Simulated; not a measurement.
# BLYP/def2-SVP (core potential) run of SnF4 (SMILES [F][Sn]([F])([F])[F])

What is the vertical singlet–triplet gap of SnF4 at BLYP/def2-SVP (core potential)? 

Program for the calculation: unnamed code.

48 further runs of the same task are left out: 21 that didn't finish, 27 set aside as unsound or not needed. Runs told in other sessions of the task aren't counted.

## (1) The molecule

SnF4 has 5 atoms, charge 0, and is taken as a singlet. As SMILES, `[F][Sn]([F])([F])[F]`. The shape is that of a PBE0-D4/def2-TZVP optimisation.

Bond lengths: F1–Sn2 1.876 Å, Sn2–F3 1.876 Å, Sn2–F4 1.876 Å, Sn2–F5 1.876 Å. Angles: F1–Sn2–F3 109.5°, F1–Sn2–F4 109.5°, F1–Sn2–F5 109.5°, F3–Sn2–F4 109.5°, F3–Sn2–F5 109.5°, F4–Sn2–F5 109.5°.

## (2) A single-point energy at BLYP/def2-SVP (core potential)

File in.yaml:

```yaml
crystal:
  periodic: [false, false, false]
  atoms:
    - {symbol: F, position_ang: [0.130300, -0.871400, 1.656700]}
    - {symbol: Sn, position_ang: [0.009900, -0.014700, -0.008300]}
    - {symbol: F, position_ang: [-1.285400, 1.340000, 0.078100]}
    - {symbol: F, position_ang: [-0.477600, -1.263800, -1.320800]}
    - {symbol: F, position_ang: [1.672500, 0.736200, -0.447200]}
basis:
  gaussian: {orbitals: def2-SVP}
hamiltonian: {xc: {name: BLYP}}
accuracy: high
output: {orbitals: {seedname: orbitals}}
```

Started as:

```bash
$ dft run in.yaml --threads 1 --pin off --max-ram 3480MiB --events-out events.jsonl --progress --plain --runs-dir runs
```

The log of the run:

```text
Warning: RAYON_NUM_THREADS=1 ignored (pool sized by the plan → 1); use --threads N
Functional definition: BLYP
  name "BLYP"
  parameter beta = 0.0042
  parameter a = 0.04918
  parameter b = 0.132
  parameter c = 0.2533
  parameter d = 0.349
  exchange = b88_x(beta = beta)
  correlation = lyp_c(a = a, b = b, c = c, d = d)
1743 factors; integrals over basis functions are off by at most 3.2e-9 eV
mean field evaluation 1: about -16681.7584 eV, gradient 7.2e1 eV
mean field evaluation 2: about -16644.4299 eV, gradient 1.7e2 eV
mean field evaluation 4: about -16690.1238 eV, gradient 1.7e0 eV
mean field evaluation 8: about -16690.1222 eV, gradient 1.3e-1 eV
mean field evaluation 16: about -16690.1222 eV, gradient 2.2e-6 eV
mean field -16690.12219947 eV, -613.3506778593 hartree, gradient 2.5e-8 eV, S^2 0.000000; 0 other end points of the search recorded, 0 dependent functions left out
reference -16690.12225117 eV, -613.3506797595 hartree; 29, 29 occupied and 53, 53 virtual orbitals, 1743 factors
Total energy: -16690.12225117 eV, -613.3506797595 hartree
```

It took 5.7 s on 1 thread of Arm Neoverse V1, shared host; peak memory 0.2 GiB.

## (3) The triplet, same level

File run.yaml:

```yaml
crystal:
  periodic: [false, false, false]
  atoms:
    - symbol: F
      position_ang: [0.130300, -0.871400, 1.656700]
    - symbol: Sn
      position_ang: [0.009900, -0.014700, -0.008300]
    - symbol: F
      position_ang: [-1.285400, 1.340000, 0.078100]
    - symbol: F
      position_ang: [-0.477600, -1.263800, -1.320800]
    - symbol: F
      position_ang: [1.672500, 0.736200, -0.447200]
basis:
  gaussian:
    orbitals: def2-SVP
magnetization:
  spin_polarized: true
  initial_magnetization: 2
hamiltonian:
  xc: {name: BLYP}
accuracy: high
output:
  orbitals: {seedname: orbitals}
```

Started as:

```bash
$ dft run run.yaml --threads 1 --pin off --max-ram 3480MiB --events-out events.jsonl --progress --plain --runs-dir runs
```

The log of the run, cut to the lines that bear on the results:

```text
Warning: RAYON_NUM_THREADS=1 ignored (pool sized by the plan → 1); use --threads N
[... 2 set-up lines as earlier in the session ...]
[...]
1743 factors; integrals over basis functions are off by at most 3.2e-9 eV
[...]
mean field -16684.71525366 eV, -613.1519762658 hartree, gradient 2.1e-8 eV, S^2 2.002012; 10 other end points of the search recorded, 0 dependent functions left out
reference -16684.71530523 eV, -613.1519781611 hartree; 30, 28 occupied and 52, 54 virtual orbitals, 1743 factors
Total energy: -16684.71530523 eV, -613.1519781611 hartree
```

Wall time 53 s (1 thread of Arm Neoverse V1, shared host); peak memory 0.27 GiB.

## (4) Outcome

Level: BLYP/def2-SVP (core potential).

| quantity | value |
| --- | --- |
| singlet: total energy | -613.35068 Eh |
| singlet: HOMO energy | -9.64 eV |
| singlet: LUMO energy | -4.24 eV |
| singlet: HOMO–LUMO gap | 5.40 eV |
| triplet: total energy | -613.15198 Eh |
| triplet: HOMO energy (highest over α and β) | -4.27 eV |
| triplet: ⟨S²⟩ | 2.002 |
| vertical energy of the triplet above the singlet | 5.407 eV |

In words: At this shape the triplet lies 5.41 eV (522 kJ/mol) above the singlet.
